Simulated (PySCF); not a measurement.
# C3H5FGeO: core binding energies at several levels of theory, part 2 of 3

PySCF 2.14.0. Atoms count from 0. Earlier steps stand in the parts before.

## 6. Core holes by ΔSCF: PBE, X2C

What the job is given:

```
{"job": {"kind": "xps", "xc": "PBE"}, "charge": 0, "multiplicity": 1}
O     -1.207168    -1.954249     1.086379
C     -0.583376    -1.091083     0.551127
C     -1.084756     0.048265    -0.343230
C      0.124689     0.993951    -0.372446
F      0.475477     1.367624    -1.644734
Ge     1.320953    -0.368297     0.499007
H     -2.041688     0.474172     0.001033
H     -1.248720    -0.355311    -1.359376
H     -0.035343     1.904039     0.227871
H      2.299587    -1.040018    -0.478806
H      2.017639    -0.004445     1.822176
```

Level: delta-SCF UKS PBE, pcX-2 on the ionised atom, pcseg-1 elsewhere, spin-free X2C.

The log of the run:

```text
ground state, core basis on atom 0 (O), 153 functions
  cycle   1  E = -2385.72044852  |g| = 9.05e-01
  cycle   2  E = -2383.87471979  |g| = 2.85e+00
  cycle   3  E = -2385.84738324  |g| = 3.39e-01
  cycle   4  E = -2385.86385157  |g| = 2.45e-01
  cycle   5  E = -2385.87407621  |g| = 4.95e-02
  cycle   6  E = -2385.87479457  |g| = 1.79e-02
  cycle   7  E = -2385.87487073  |g| = 5.33e-03
  cycle   8  E = -2385.87487597  |g| = 1.62e-03
  cycle   9  E = -2385.87487512  |g| = 6.18e-04
  cycle  10  E = -2385.87487577  |g| = 2.81e-04
  E(ground) = -2385.87910881 Eh
hole in O 1s of atom 0
  cycle   1  E = -2365.28962781  |g| = 2.25e+00
  cycle   2  E = -2362.91374476  |g| = 2.90e+00
  cycle   3  E = -2365.33282576  |g| = 1.21e+00
  cycle   4  E = -2366.01925994  |g| = 5.25e-01
  cycle   5  E = -2366.11643912  |g| = 1.76e-01
  cycle   6  E = -2366.12756127  |g| = 6.86e-02
  cycle   7  E = -2366.13003110  |g| = 2.07e-02
  cycle   8  E = -2366.13028209  |g| = 5.55e-03
  cycle   9  E = -2366.13029759  |g| = 1.75e-03
  cycle  10  E = -2366.13030008  |g| = 5.51e-04
  cycle  11  E = -2366.13029810  |g| = 1.49e-04
  E(ion) = -2366.13453139 Eh   <S^2> = 0.7586   hole on atom = 1.000   binding energy = 537.277 eV
ground state, core basis on atom 1 (C), 153 functions
  cycle   1  E = -2385.85190756  |g| = 1.05e-01
  cycle   2  E = -2385.84286739  |g| = 2.28e-01
  cycle   3  E = -2385.85262504  |g| = 4.34e-02
  cycle   4  E = -2385.85295980  |g| = 1.26e-02
  cycle   5  E = -2385.85299956  |g| = 7.48e-04
  cycle   6  E = -2385.85300194  |g| = 3.55e-04
  E(ground) = -2385.85728603 Eh
hole in C 1s of atom 1
  cycle   1  E = -2374.54690621  |g| = 1.52e+00
  cycle   2  E = -2371.21551325  |g| = 2.86e+00
  cycle   3  E = -2374.43904654  |g| = 1.19e+00
  cycle   4  E = -2374.84927204  |g| = 8.24e-01
  cycle   5  E = -2375.05416220  |g| = 3.97e-01
  cycle   6  E = -2375.10538390  |g| = 1.42e-01
  cycle   7  E = -2375.11433739  |g| = 3.94e-02
  cycle   8  E = -2375.11501598  |g| = 1.62e-02
  cycle   9  E = -2375.11516615  |g| = 3.51e-03
  cycle  10  E = -2375.11517293  |g| = 1.07e-03
  cycle  11  E = -2375.11517507  |g| = 5.60e-04
  cycle  12  E = -2375.11517371  |g| = 2.21e-04
  E(ion) = -2375.11953624 Eh   <S^2> = 0.7760   hole on atom = 1.000   binding energy = 292.189 eV
ground state, core basis on atom 2 (C), 153 functions
  cycle   1  E = -2385.84839101  |g| = 7.49e-02
  cycle   2  E = -2385.84808445  |g| = 4.54e-02
  cycle   3  E = -2385.84771266  |g| = 6.35e-02
  cycle   4  E = -2385.84842803  |g| = 1.91e-02
  cycle   5  E = -2385.84850538  |g| = 2.16e-03
  cycle   6  E = -2385.84850734  |g| = 5.02e-04
  cycle   7  E = -2385.84850900  |g| = 9.83e-05
  E(ground) = -2385.85269943 Eh
hole in C 1s of atom 2
  cycle   1  E = -2374.61138738  |g| = 1.53e+00
  cycle   2  E = -2372.77011323  |g| = 2.54e+00
  cycle   3  E = -2374.89431076  |g| = 8.34e-01
  cycle   4  E = -2374.94398225  |g| = 7.73e-01
  cycle   5  E = -2375.16987783  |g| = 1.44e-01
  cycle   6  E = -2375.17594750  |g| = 8.85e-02
  cycle   7  E = -2375.17861124  |g| = 1.38e-02
  cycle   8  E = -2375.17868730  |g| = 5.80e-03
  cycle   9  E = -2375.17870356  |g| = 1.37e-03
  cycle  10  E = -2375.17870500  |g| = 3.58e-04
  E(ion) = -2375.18288536 Eh   <S^2> = 0.7616   hole on atom = 1.000   binding energy = 290.340 eV
ground state, core basis on atom 3 (C), 153 functions
  cycle   1  E = -2385.85238823  |g| = 7.76e-02
  cycle   2  E = -2385.85190969  |g| = 5.85e-02
  cycle   3  E = -2385.85217303  |g| = 4.67e-02
  cycle   4  E = -2385.85257245  |g| = 1.17e-02
  cycle   5  E = -2385.85259864  |g| = 2.72e-03
  cycle   6  E = -2385.85259979  |g| = 6.43e-04
  cycle   7  E = -2385.85260112  |g| = 1.08e-04
  E(ground) = -2385.85658634 Eh
hole in C 1s of atom 3
  cycle   1  E = -2374.55671978  |g| = 1.53e+00
  cycle   2  E = -2370.51810455  |g| = 3.05e+00
  cycle   3  E = -2371.52366765  |g| = 2.26e+00
  cycle   4  E = -2374.96259655  |g| = 6.62e-01
  cycle   5  E = -2374.92232444  |g| = 7.22e-01
  cycle   6  E = -2375.10472284  |g| = 2.45e-01
  cycle   7  E = -2375.12944860  |g| = 4.23e-02
  cycle   8  E = -2375.12991894  |g| = 2.42e-02
  cycle   9  E = -2375.13023403  |g| = 2.83e-03
  cycle  10  E = -2375.13023612  |g| = 8.63e-04
  cycle  11  E = -2375.13023707  |g| = 2.43e-04
  E(ion) = -2375.13418091 Eh   <S^2> = 0.7635   hole on atom = 1.000   binding energy = 291.772 eV
ground state, core basis on atom 4 (F), 153 functions
  cycle   1  E = -2385.89751577  |g| = 1.40e-01
  cycle   2  E = -2385.89638678  |g| = 9.62e-02
  cycle   3  E = -2385.89644719  |g| = 9.46e-02
  cycle   4  E = -2385.89787941  |g| = 3.27e-03
  cycle   5  E = -2385.89788281  |g| = 2.13e-03
  cycle   6  E = -2385.89788624  |g| = 7.19e-04
  cycle   7  E = -2385.89788487  |g| = 1.95e-04
  E(ground) = -2385.90202786 Eh
hole in F 1s of atom 4
  cycle   1  E = -2359.57890273  |g| = 2.61e+00
  cycle   2  E = -2357.46543405  |g| = 2.91e+00
  cycle   3  E = -2357.38009910  |g| = 2.04e+00
  cycle   4  E = -2360.33590701  |g| = 5.26e-01
  cycle   5  E = -2360.42468453  |g| = 3.26e-01
  cycle   6  E = -2360.48149478  |g| = 1.39e-01
  cycle   7  E = -2360.48793542  |g| = 7.41e-02
  cycle   8  E = -2360.49014026  |g| = 1.69e-02
  cycle   9  E = -2360.49025991  |g| = 4.46e-03
  cycle  10  E = -2360.49026783  |g| = 1.05e-03
  cycle  11  E = -2360.49027001  |g| = 2.42e-04
  E(ion) = -2360.49427254 Eh   <S^2> = 0.7544   hole on atom = 1.000   binding energy = 691.380 eV
```

Run time: 25 s. Hardware: 1 thread of Arm Neoverse V1, shared host; peak memory 0.54 GiB.

Binding energies by hole, beside the orbital energy of the ground state; the difference holds orbital relaxation and, for a density functional, its self-interaction error:

```tsv
hole	stands for	environment	ΔSCF (eV)	−ε (eV)	⟨S²⟩
O1s on O0	O0	carbonyl oxygen	537.28	511.1	0.759
C1s on C1	C1	carbonyl carbon	292.19	271.8	0.776
C1s on C2	C2	sp3 CH2 α to a carbonyl	290.34	269.9	0.762
C1s on C3	C3	sp3 CH bonded to F and Ge	291.77	271.5	0.763
F1s on F4	F4	fluorine on an sp3 carbon	691.38	660.5	0.754
```

## 7. Core holes by ΔSCF: HF, X2C

The job, as its differences from that of step 6:

```diff
@@ -1,2 +1,2 @@
-{"job": {"kind": "xps", "xc": "PBE"}, "charge": 0, "multiplicity": 1}
+{"job": {"kind": "xps", "xc": "HF"}, "charge": 0, "multiplicity": 1}
 O     -1.207168    -1.954249     1.086379
```

Method: delta-SCF UKS HF, pcX-2 on the ionised atom, pcseg-1 elsewhere, spin-free X2C.

The log of the run:

```text
ground state, core basis on atom 0 (O), 153 functions
  cycle   1  E = -2383.02424219  |g| = 8.72e-01
  cycle   2  E = -2383.11009349  |g| = 7.48e-01
  cycle   3  E = -2383.21090482  |g| = 8.09e-02
  cycle   4  E = -2383.21363524  |g| = 3.59e-02
  cycle   5  E = -2383.21407685  |g| = 1.15e-02
  cycle   6  E = -2383.21416677  |g| = 5.76e-03
  cycle   7  E = -2383.21418965  |g| = 1.96e-03
  cycle   8  E = -2383.21419192  |g| = 5.86e-04
  cycle   9  E = -2383.21419213  |g| = 1.13e-04
  E(ground) = -2383.21419213 Eh
hole in O 1s of atom 0
  cycle   1  E = -2362.62474560  |g| = 2.20e+00
  cycle   2  E = -2363.14138895  |g| = 1.22e+00
  cycle   3  E = -2363.46092591  |g| = 1.17e-01
  cycle   4  E = -2363.46614351  |g| = 3.38e-02
  cycle   5  E = -2363.46689486  |g| = 1.59e-02
  cycle   6  E = -2363.46721341  |g| = 6.28e-03
  cycle   7  E = -2363.46725697  |g| = 3.11e-03
  cycle   8  E = -2363.46727037  |g| = 1.42e-03
  cycle   9  E = -2363.46727426  |g| = 3.86e-04
  E(ion) = -2363.46727426 Eh   <S^2> = 0.7730   hole on atom = 1.000   binding energy = 537.341 eV
ground state, core basis on atom 1 (C), 153 functions
  cycle   1  E = -2383.19438189  |g| = 5.09e-02
  cycle   2  E = -2383.19463704  |g| = 3.52e-02
  cycle   3  E = -2383.19485290  |g| = 5.07e-03
  cycle   4  E = -2383.19485947  |g| = 6.91e-04
  cycle   5  E = -2383.19485973  |g| = 3.40e-04
  E(ground) = -2383.19485973 Eh
hole in C 1s of atom 1
  cycle   1  E = -2371.84875176  |g| = 1.49e+00
  cycle   2  E = -2372.08345530  |g| = 1.01e+00
  cycle   3  E = -2372.39490309  |g| = 2.32e-01
  cycle   4  E = -2372.41468116  |g| = 7.81e-02
  cycle   5  E = -2372.41807824  |g| = 3.02e-02
  cycle   6  E = -2372.42030654  |g| = 2.77e-02
  cycle   7  E = -2372.42187435  |g| = 2.79e-02
  cycle   8  E = -2372.42016494  |g| = 2.68e-02
  cycle   9  E = -2372.41210085  |g| = 1.79e-02
  cycle  10  E = -2372.41080676  |g| = 1.23e-02
[... 30 cycles left out ...]
  cycle  41  E = -2372.41036134  |g| = 8.13e-03
  cycle  42  E = -2372.41068457  |g| = 8.50e-03
  cycle  43  E = -2372.41058242  |g| = 8.36e-03
  cycle  44  E = -2372.41064436  |g| = 8.48e-03
  cycle  45  E = -2372.41095833  |g| = 9.03e-03
  cycle  46  E = -2372.41038846  |g| = 8.78e-03
  cycle  47  E = -2372.41037939  |g| = 8.89e-03
  cycle  48  E = -2372.40576847  |g| = 2.40e-02
  cycle  49  E = -2372.40802054  |g| = 1.56e-02
  cycle  50  E = -2372.40796398  |g| = 1.33e-02
hole again with damping 0.5
  cycle   1  E = -2371.84875176  |g| = 1.49e+00
  cycle   2  E = -2372.08345530  |g| = 1.01e+00
  cycle   3  E = -2372.40890183  |g| = 1.17e-01
  cycle   4  E = -2372.41453508  |g| = 5.45e-02
  cycle   5  E = -2372.41628170  |g| = 3.88e-02
  cycle   6  E = -2372.41853352  |g| = 2.88e-02
  cycle   7  E = -2372.42071636  |g| = 2.78e-02
  cycle   8  E = -2372.42244618  |g| = 2.82e-02
  cycle   9  E = -2372.41744425  |g| = 2.41e-02
  cycle  10  E = -2372.41112475  |g| = 1.54e-02
[... 60 cycles left out ...]
  cycle  71  E = -2372.41066474  |g| = 8.93e-03
  cycle  72  E = -2372.41062206  |g| = 9.36e-03
  cycle  73  E = -2372.40977334  |g| = 9.29e-03
  cycle  74  E = -2372.41219379  |g| = 1.29e-02
  cycle  75  E = -2372.41049250  |g| = 8.95e-03
  cycle  76  E = -2372.41033330  |g| = 9.94e-03
  cycle  77  E = -2372.41134135  |g| = 1.31e-02
  cycle  78  E = -2372.40915046  |g| = 1.02e-02
  cycle  79  E = -2372.40938752  |g| = 9.20e-03
  cycle  80  E = -2372.40813460  |g| = 1.27e-02
hole again, all orbitals by overlap
  cycle   1  E = -2371.84875176  |g| = 1.49e+00
  cycle   2  E = -2372.08345530  |g| = 1.01e+00
  cycle   3  E = -2372.40890183  |g| = 1.17e-01
  cycle   4  E = -2372.41453508  |g| = 5.45e-02
  cycle   5  E = -2372.41628170  |g| = 3.88e-02
  cycle   6  E = -2372.41853352  |g| = 2.88e-02
  cycle   7  E = -2372.42071636  |g| = 2.78e-02
  cycle   8  E = -2372.42244618  |g| = 2.82e-02
  cycle   9  E = -2372.41744425  |g| = 2.41e-02
  cycle  10  E = -2372.41112475  |g| = 1.54e-02
[... 60 cycles left out ...]
  cycle  71  E = -2372.41066474  |g| = 8.93e-03
  cycle  72  E = -2372.41062206  |g| = 9.36e-03
  cycle  73  E = -2372.40977334  |g| = 9.29e-03
  cycle  74  E = -2372.41219379  |g| = 1.29e-02
  cycle  75  E = -2372.41049250  |g| = 8.95e-03
  cycle  76  E = -2372.41033330  |g| = 9.94e-03
  cycle  77  E = -2372.41134135  |g| = 1.31e-02
  cycle  78  E = -2372.40915046  |g| = 1.02e-02
  cycle  79  E = -2372.40938752  |g| = 9.20e-03
  cycle  80  E = -2372.40813460  |g| = 1.27e-02
  E(ion) = -2372.40813460 Eh   <S^2> = 0.9207   hole on atom = 1.000   binding energy = 293.522 eV
ground state, core basis on atom 2 (C), 153 functions
  cycle   1  E = -2383.18829612  |g| = 3.15e-02
  cycle   2  E = -2383.18846429  |g| = 6.44e-03
  cycle   3  E = -2383.18847602  |g| = 2.71e-03
  cycle   4  E = -2383.18847803  |g| = 5.43e-04
  cycle   5  E = -2383.18847819  |g| = 3.17e-04
  E(ground) = -2383.18847819 Eh
hole in C 1s of atom 2
  cycle   1  E = -2371.92584977  |g| = 1.50e+00
  cycle   2  E = -2372.23880650  |g| = 8.53e-01
  cycle   3  E = -2372.47854710  |g| = 1.58e-01
  cycle   4  E = -2372.48714876  |g| = 6.82e-02
  cycle   5  E = -2372.48906862  |g| = 1.82e-02
  cycle   6  E = -2372.48958760  |g| = 1.07e-02
  cycle   7  E = -2372.48984639  |g| = 5.33e-03
  cycle   8  E = -2372.48990604  |g| = 1.80e-03
  cycle   9  E = -2372.48991303  |g| = 6.99e-04
  cycle  10  E = -2372.48991405  |g| = 4.98e-04
  E(ion) = -2372.48991405 Eh   <S^2> = 0.7898   hole on atom = 1.000   binding energy = 291.123 eV
ground state, core basis on atom 3 (C), 153 functions
  cycle   1  E = -2383.19340816  |g| = 3.65e-02
  cycle   2  E = -2383.19363058  |g| = 8.39e-03
  cycle   3  E = -2383.19364722  |g| = 4.10e-03
  cycle   4  E = -2383.19365126  |g| = 1.00e-03
  cycle   5  E = -2383.19365161  |g| = 4.21e-04
  E(ground) = -2383.19365161 Eh
hole in C 1s of atom 3
  cycle   1  E = -2371.86445179  |g| = 1.49e+00
  cycle   2  E = -2372.16730496  |g| = 9.05e-01
  cycle   3  E = -2372.42829730  |g| = 1.55e-01
  cycle   4  E = -2372.43717189  |g| = 5.25e-02
  cycle   5  E = -2372.43846517  |g| = 2.02e-02
  cycle   6  E = -2372.43905057  |g| = 1.39e-02
  cycle   7  E = -2372.43940865  |g| = 8.66e-03
  cycle   8  E = -2372.43961791  |g| = 3.47e-03
  cycle   9  E = -2372.43964987  |g| = 1.74e-03
  cycle  10  E = -2372.43965615  |g| = 9.50e-04
  cycle  11  E = -2372.43965842  |g| = 3.96e-04
  E(ion) = -2372.43965842 Eh   <S^2> = 0.8030   hole on atom = 1.000   binding energy = 292.631 eV
ground state, core basis on atom 4 (F), 153 functions
  cycle   1  E = -2383.23840573  |g| = 4.10e-02
  cycle   2  E = -2383.23854371  |g| = 1.14e-02
  cycle   3  E = -2383.23856402  |g| = 5.63e-03
  cycle   4  E = -2383.23856952  |g| = 8.74e-04
  cycle   5  E = -2383.23856990  |g| = 4.15e-04
  E(ground) = -2383.23856990 Eh
hole in F 1s of atom 4
  cycle   1  E = -2356.92281847  |g| = 2.56e+00
  cycle   2  E = -2357.59515580  |g| = 1.17e+00
  cycle   3  E = -2357.82125271  |g| = 8.41e-02
  cycle   4  E = -2357.82319049  |g| = 1.89e-02
  cycle   5  E = -2357.82342520  |g| = 9.21e-03
  cycle   6  E = -2357.82348766  |g| = 2.92e-03
  cycle   7  E = -2357.82349517  |g| = 1.34e-03
  cycle   8  E = -2357.82349636  |g| = 5.82e-04
  cycle   9  E = -2357.82349681  |g| = 2.08e-04
  E(ion) = -2357.82349681 Eh   <S^2> = 0.7617   hole on atom = 1.000   binding energy = 691.579 eV
```

It took 1.8 min on 1 thread of Arm Neoverse V1, shared host; peak memory 0.52 GiB.

**What went wrong.** The run did not converge. Numbers from the part that failed are no properties of the molecule.

## 8. X-ray photoelectron lines: SCAN, X2C

The job, as its differences from that of step 7:

```diff
@@ -1,2 +1,2 @@
-{"job": {"kind": "xps", "xc": "HF"}, "charge": 0, "multiplicity": 1}
+{"job": {"kind": "xps", "basis": "pcX-1"}, "charge": 0, "multiplicity": 1}
 O     -1.207168    -1.954249     1.086379
```

Method: delta-SCF UKS SCAN, pcX-1 on the ionised atom, pcseg-1 elsewhere, spin-free X2C.

The log of the run:

```text
ground state, core basis on atom 0 (O), 132 functions
  cycle   1  E = -2386.17451842  |g| = 8.63e-01
  cycle   2  E = -2384.95046868  |g| = 2.46e+00
  cycle   3  E = -2386.29170833  |g| = 2.97e-01
  cycle   4  E = -2386.30559718  |g| = 1.79e-01
  cycle   5  E = -2386.31099572  |g| = 3.44e-02
  cycle   6  E = -2386.31130055  |g| = 1.15e-02
  cycle   7  E = -2386.31132759  |g| = 3.60e-03
  cycle   8  E = -2386.31132992  |g| = 1.24e-03
  cycle   9  E = -2386.31133066  |g| = 3.20e-04
  E(ground) = -2386.44599767 Eh
hole in O 1s of atom 0
  cycle   1  E = -2365.69661304  |g| = 2.21e+00
  cycle   2  E = -2363.82548012  |g| = 2.57e+00
  cycle   3  E = -2365.81478075  |g| = 1.14e+00
  cycle   4  E = -2366.48281655  |g| = 3.69e-01
  cycle   5  E = -2366.51889645  |g| = 1.52e-01
  cycle   6  E = -2366.52675056  |g| = 4.84e-02
  cycle   7  E = -2366.52789143  |g| = 1.40e-02
  cycle   8  E = -2366.52798107  |g| = 5.00e-03
  cycle   9  E = -2366.52799198  |g| = 1.69e-03
  cycle  10  E = -2366.52799418  |g| = 1.00e-03
  cycle  11  E = -2366.52799401  |g| = 2.03e-04
  E(ion) = -2366.66484992 Eh   <S^2> = 0.7652   hole on atom = 1.000   binding energy = 538.272 eV
ground state, core basis on atom 1 (C), 132 functions
  cycle   1  E = -2386.30852819  |g| = 3.30e-02
  cycle   2  E = -2386.30809496  |g| = 5.25e-02
  cycle   3  E = -2386.30868729  |g| = 1.54e-02
  cycle   4  E = -2386.30871956  |g| = 7.47e-03
  cycle   5  E = -2386.30873720  |g| = 1.18e-03
  cycle   6  E = -2386.30873726  |g| = 3.94e-04
  E(ground) = -2386.44622314 Eh
hole in C 1s of atom 1
  cycle   1  E = -2374.96315239  |g| = 1.50e+00
  cycle   2  E = -2372.13207531  |g| = 2.58e+00
  cycle   3  E = -2374.89504792  |g| = 1.15e+00
  cycle   4  E = -2375.34368562  |g| = 6.98e-01
  cycle   5  E = -2375.48463096  |g| = 3.53e-01
  cycle   6  E = -2375.52781437  |g| = 1.20e-01
  cycle   7  E = -2375.53423657  |g| = 2.63e-02
  cycle   8  E = -2375.53465271  |g| = 1.37e-02
  cycle   9  E = -2375.53489453  |g| = 7.77e-03
  cycle  10  E = -2375.53507533  |g| = 5.77e-03
  cycle  11  E = -2375.53524484  |g| = 2.92e-03
  cycle  12  E = -2375.53526384  |g| = 1.26e-03
  cycle  13  E = -2375.53526387  |g| = 5.68e-04
  cycle  14  E = -2375.53526483  |g| = 3.61e-04
  E(ion) = -2375.67145338 Eh   <S^2> = 0.8442   hole on atom = 1.000   binding energy = 293.196 eV
ground state, core basis on atom 2 (C), 132 functions
  cycle   1  E = -2386.30962690  |g| = 4.97e-02
  cycle   2  E = -2386.30859340  |g| = 8.37e-02
  cycle   3  E = -2386.31005607  |g| = 2.35e-02
  cycle   4  E = -2386.31016296  |g| = 5.60e-03
  cycle   5  E = -2386.31017090  |g| = 1.40e-03
  cycle   6  E = -2386.31017126  |g| = 3.35e-04
  E(ground) = -2386.44766182 Eh
hole in C 1s of atom 2
  cycle   1  E = -2375.03714551  |g| = 1.51e+00
  cycle   2  E = -2373.76720373  |g| = 2.20e+00
  cycle   3  E = -2375.38467305  |g| = 7.38e-01
  cycle   4  E = -2375.46085389  |g| = 6.10e-01
  cycle   5  E = -2375.60410567  |g| = 1.08e-01
  cycle   6  E = -2375.60733426  |g| = 6.64e-02
  cycle   7  E = -2375.60885233  |g| = 8.37e-03
  cycle   8  E = -2375.60888223  |g| = 4.61e-03
  cycle   9  E = -2375.60889718  |g| = 1.74e-03
  cycle  10  E = -2375.60889962  |g| = 8.36e-04
  cycle  11  E = -2375.60890088  |g| = 2.90e-04
  E(ion) = -2375.74556912 Eh   <S^2> = 0.7701   hole on atom = 1.000   binding energy = 291.219 eV
ground state, core basis on atom 3 (C), 132 functions
  cycle   1  E = -2386.30916134  |g| = 4.37e-02
  cycle   2  E = -2386.30871519  |g| = 6.01e-02
  cycle   3  E = -2386.30955947  |g| = 7.93e-03
  cycle   4  E = -2386.30956269  |g| = 6.93e-03
  cycle   5  E = -2386.30957032  |g| = 2.29e-03
  cycle   6  E = -2386.30957329  |g| = 4.43e-04
  E(ground) = -2386.44642404 Eh
hole in C 1s of atom 3
  cycle   1  E = -2374.97532765  |g| = 1.51e+00
  cycle   2  E = -2371.43418670  |g| = 2.80e+00
  cycle   3  E = -2372.09368126  |g| = 2.19e+00
  cycle   4  E = -2375.40597193  |g| = 6.14e-01
  cycle   5  E = -2375.40258533  |g| = 6.08e-01
  cycle   6  E = -2375.53445334  |g| = 2.00e-01
  cycle   7  E = -2375.55055895  |g| = 2.60e-02
  cycle   8  E = -2375.55081310  |g| = 1.48e-02
  cycle   9  E = -2375.55093797  |g| = 3.28e-03
  cycle  10  E = -2375.55095089  |g| = 1.74e-03
  cycle  11  E = -2375.55095249  |g| = 7.10e-04
  cycle  12  E = -2375.55095260  |g| = 3.59e-04
  E(ion) = -2375.68876226 Eh   <S^2> = 0.7743   hole on atom = 1.000   binding energy = 292.731 eV
ground state, core basis on atom 4 (F), 132 functions
  cycle   1  E = -2386.30549416  |g| = 4.53e-02
  cycle   2  E = -2386.30498871  |g| = 5.43e-02
  cycle   3  E = -2386.30574046  |g| = 1.53e-02
  cycle   4  E = -2386.30576740  |g| = 1.15e-02
  cycle   5  E = -2386.30579513  |g| = 2.04e-03
  cycle   6  E = -2386.30579295  |g| = 5.05e-04
  cycle   7  E = -2386.30579669  |g| = 9.23e-05
  E(ground) = -2386.44499638 Eh
hole in F 1s of atom 4
  cycle   1  E = -2359.96777826  |g| = 2.57e+00
  cycle   2  E = -2358.16171440  |g| = 2.64e+00
  cycle   3  E = -2357.94059879  |g| = 1.95e+00
  cycle   4  E = -2360.73582463  |g| = 4.43e-01
  cycle   5  E = -2360.79984672  |g| = 2.80e-01
  cycle   6  E = -2360.84034128  |g| = 1.25e-01
  cycle   7  E = -2360.84568197  |g| = 5.27e-02
  cycle   8  E = -2360.84686353  |g| = 9.86e-03
  cycle   9  E = -2360.84690442  |g| = 3.34e-03
  cycle  10  E = -2360.84691429  |g| = 7.98e-04
  cycle  11  E = -2360.84691241  |g| = 3.50e-04
  E(ion) = -2360.99200098 Eh   <S^2> = 0.7565   hole on atom = 1.000   binding energy = 692.611 eV
```

Wall time 34 s (1 thread of Arm Neoverse V1, shared host); peak memory 0.42 GiB.

The holes in one table. −ε is the ground-state orbital energy:

```tsv
hole	stands for	environment	ΔSCF (eV)	−ε (eV)	⟨S²⟩
O1s on O0	O0	carbonyl oxygen	538.27	516.9	0.765
C1s on C1	C1	carbonyl carbon	293.20	276.3	0.844
C1s on C2	C2	sp3 CH2 α to a carbonyl	291.22	274.4	0.770
C1s on C3	C3	sp3 CH bonded to F and Ge	292.73	276.0	0.774
F1s on F4	F4	fluorine on an sp3 carbon	692.61	666.2	0.757
```

[end of part 2 of 3]
